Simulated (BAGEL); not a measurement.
# HF/6-31G(d) (density fitting with qzvpp-jkfit, spherical functions) run of CH4Cl2Si (methyldichlorosilane)

What is the energy change on altering one bond length of CH4Cl2Si (methyldichlorosilane) at HF/6-31G* (density fitting with qzvpp-jkfit, spherical functions)? 

The calculation is run with BAGEL 1.2.2.

6 further runs of the same task are left out: 5 that didn't finish, 1 set aside as unsound or not needed. Runs told in other sessions of the task aren't counted.

**1. The system as given**

CH4Cl2Si has 8 atoms, charge 0, and is taken as a singlet. SMILES: `C[SiH](Cl)Cl`. The shape is that of a PBE0-D4/def2-TZVP optimisation.

Bond lengths: C1–Si2 1.847 Å, Si2–Cl3 2.049 Å, Si2–Cl4 2.049 Å, C1–H5 1.093 Å, C1–H6 1.093 Å, C1–H7 1.092 Å, Si2–H8 1.477 Å. Some angles: C1–Si2–Cl3 109.8°, C1–Si2–Cl4 109.8°, Cl3–Si2–Cl4 108.8°, C1–Si2–H8 113.5°, Cl3–Si2–H8 107.3°, Cl4–Si2–H8 107.4°, Si2–C1–H5 110.1°, Si2–C1–H6 110.1°, Si2–C1–H7 110.4°, H5–C1–H6 108.8°.

**2. The energy at HF/6-31G(d) (density fitting with qzvpp-jkfit, spherical functions)**

Contents of input.json:

```json
{ "bagel": [

{
  "title": "molecule",
  "basis": "6-31gs.json",
  "df_basis": "qzvpp-jkfit",
  "angstrom": "true",
  "geometry": [
    { "atom": "C", "xyz": [   -0.168200,    1.000100,   -0.143000 ] },
    { "atom": "Si", "xyz": [    0.058100,   -0.802700,    0.188900 ] },
    { "atom": "Cl", "xyz": [    1.964700,   -1.153600,    0.852700 ] },
    { "atom": "Cl", "xyz": [   -0.248000,   -1.870300,   -1.533000 ] },
    { "atom": "H", "xyz": [   -1.182600,    1.191400,   -0.501000 ] },
    { "atom": "H", "xyz": [   -0.003400,    1.573900,    0.772100 ] },
    { "atom": "H", "xyz": [    0.539900,    1.340100,   -0.901100 ] },
    { "atom": "H", "xyz": [   -0.868500,   -1.335900,    1.208600 ] }
  ]
},
{ "title": "hf" },
{ "title": "print", "file": "orbitals.molden", "orbitals": "true" }

]}
```

The basis set 6-31G* is read from a file made from the Basis Set Exchange's data (not shown).

On the command line:

```sh
$ BAGEL_NUM_THREADS=1 BAGEL input.json > input.out
```

Output:

```text
* using 1 threads per process

  ===============================================================
  ===============================================================

  *** Geometry ***

  { "atom" : "C", "xyz" : [     -0.317852,      1.889915,     -0.270231 ] },
  { "atom" : "Si", "xyz" : [      0.109793,     -1.516883,      0.356969 ] },
  { "atom" : "Cl", "xyz" : [      3.712745,     -2.179988,      1.611369 ] },
  { "atom" : "Cl", "xyz" : [     -0.468652,     -3.534355,     -2.896950 ] },
  { "atom" : "H", "xyz" : [     -2.234790,      2.251420,     -0.946753 ] },
  { "atom" : "H", "xyz" : [     -0.006425,      2.974240,      1.459058 ] },
  { "atom" : "H", "xyz" : [      1.020263,      2.532422,     -1.702832 ] },
  { "atom" : "H", "xyz" : [     -1.641227,     -2.524485,      2.283923 ] },

  Number of auxiliary basis functions:      531

  Since a DF basis is specified, we compute 2- and 3-index integrals:
    o Being stored without compression. Storage requirement is 0.025 GB

  Number of basis functions:       76
  Number of electrons      :       58

    * METHOD: MOLECULE                             0.25

  *** RHF ***

  === Nuclear Repulsion ===
   273.3797599110

      * DIIS with orbital gradients will be used.

  === RHF iteration (6-31gs.json) ===
      0      -1248.09186113          0.01174953           0.08
      1      -1248.17585600          0.00463401           0.08
      2      -1248.18824213          0.00101094           0.08
      3      -1248.18903584          0.00012285           0.08
      4      -1248.18905124          0.00003839           0.07
      5      -1248.18905286          0.00000868           0.07
      6      -1248.18905295          0.00000238           0.07
      7      -1248.18905295          0.00000083           0.07
      8      -1248.18905296          0.00000015           0.07
      9      -1248.18905296          0.00000004           0.07
     10      -1248.18905296          0.00000001           0.07
     11      -1248.18905296          0.00000000           0.07
    * SCF iteration converged.

    * Permanent dipole moment:
           (    0.560418,    -0.811868,    -0.275490) a.u.

    * METHOD: HF                                   1.05

    * METHOD: PRINT                                0.01

  ===============================================================
```

Run time: 1.4 s. Hardware: 1 thread of Arm Neoverse V2, shared host.

**3. The distorted shape**

Contents of input.json:

```json
{ "bagel" : [

{
  "title" : "molecule",
  "basis" : "6-31gs.json",
  "df_basis" : "qzvpp-jkfit",
  "angstrom" : true,
  "geometry" : [
    { "atom" : "C", "xyz" : [   -0.281348,    1.901481,   -0.308946 ] },
    { "atom" : "Si", "xyz" : [    0.058100,   -0.802700,    0.188900 ] },
    { "atom" : "Cl", "xyz" : [    1.964700,   -1.153600,    0.852700 ] },
    { "atom" : "Cl", "xyz" : [   -0.248000,   -1.870300,   -1.533000 ] },
    { "atom" : "H", "xyz" : [   -1.295748,    2.092781,   -0.666946 ] },
    { "atom" : "H", "xyz" : [   -0.116548,    2.475281,    0.606154 ] },
    { "atom" : "H", "xyz" : [    0.426752,    2.241481,   -1.067046 ] },
    { "atom" : "H", "xyz" : [   -0.868500,   -1.335900,    1.208600 ] }
  ]
},
{ "title" : "hf" },
{ "title" : "print", "file" : "orbitals.molden", "orbitals" : true }

]}
```

The basis set 6-31G* is read from a file made from the Basis Set Exchange's data (not shown).

On the command line:

```sh
$ BAGEL_NUM_THREADS=1 BAGEL input.json > input.out
```

Output:

```text
* using 1 threads per process

  ===============================================================
  ===============================================================

  *** Geometry ***

  { "atom" : "C", "xyz" : [     -0.531671,      3.593278,     -0.583823 ] },
  { "atom" : "Si", "xyz" : [      0.109793,     -1.516883,      0.356969 ] },
  { "atom" : "Cl", "xyz" : [      3.712745,     -2.179988,      1.611369 ] },
  { "atom" : "Cl", "xyz" : [     -0.468652,     -3.534355,     -2.896950 ] },
  { "atom" : "H", "xyz" : [     -2.448609,      3.954783,     -1.260345 ] },
  { "atom" : "H", "xyz" : [     -0.220244,      4.677603,      1.145465 ] },
  { "atom" : "H", "xyz" : [      0.806444,      4.235785,     -2.016425 ] },
  { "atom" : "H", "xyz" : [     -1.641227,     -2.524485,      2.283923 ] },

  Number of auxiliary basis functions:      531

  Since a DF basis is specified, we compute 2- and 3-index integrals:
    o Being stored without compression. Storage requirement is 0.025 GB

  Number of basis functions:       76
  Number of electrons      :       58

    * METHOD: MOLECULE                             0.24

  *** RHF ***

  === Nuclear Repulsion ===
   253.2886531822

      * DIIS with orbital gradients will be used.

  === RHF iteration (6-31gs.json) ===
      0      -1247.91431501          0.01499201           0.07
      1      -1248.02783287          0.00921134           0.07
      2      -1248.07693278          0.00136041           0.07
      3      -1248.07918711          0.00034266           0.07
      4      -1248.07933012          0.00011682           0.07
      5      -1248.07935602          0.00004086           0.07
      6      -1248.07935818          0.00000856           0.07
      7      -1248.07935828          0.00000252           0.07
      8      -1248.07935829          0.00000107           0.07
      9      -1248.07935829          0.00000032           0.07
     10      -1248.07935829          0.00000009           0.07
     11      -1248.07935829          0.00000003           0.07
     12      -1248.07935829          0.00000001           0.07
    * SCF iteration converged.

    * Permanent dipole moment:
           (    0.515822,    -0.651062,    -0.282394) a.u.

    * METHOD: HF                                   1.08

    * METHOD: PRINT                                0.01

  ===============================================================
```

Run time: 1.5 s. Hardware: 1 thread of Arm Neoverse V2, shared host.

**4. What came out**

At HF/6-31G* (density fitting with qzvpp-jkfit, spherical functions):

| quantity | value |
| --- | --- |
| first shape: total energy | -1248.18905 Eh |
| first shape: dipole moment | 2.60 D |
| first shape: HOMO energy | -12.16 eV |
| first shape: LUMO energy | 4.09 eV |
| first shape: HOMO–LUMO gap | 16.25 eV |
| distorted shape: total energy | -1248.07936 Eh |
| distorted shape: dipole moment | 2.23 D |
| distorted shape: HOMO energy | -9.61 eV |
| distorted shape: LUMO energy | 1.69 eV |
| distorted shape: HOMO–LUMO gap | 11.31 eV |
| energy change with the C1–Si2 bond stretched from 1.847 to 2.771 Å | 2.985 eV |

What this shows: With the C1–Si2 bond stretched from 1.847 to 2.771 Å the energy rises by 2.98 eV (288 kJ/mol). The first shape isn't relaxed at this level, so the change isn't measured from a minimum.
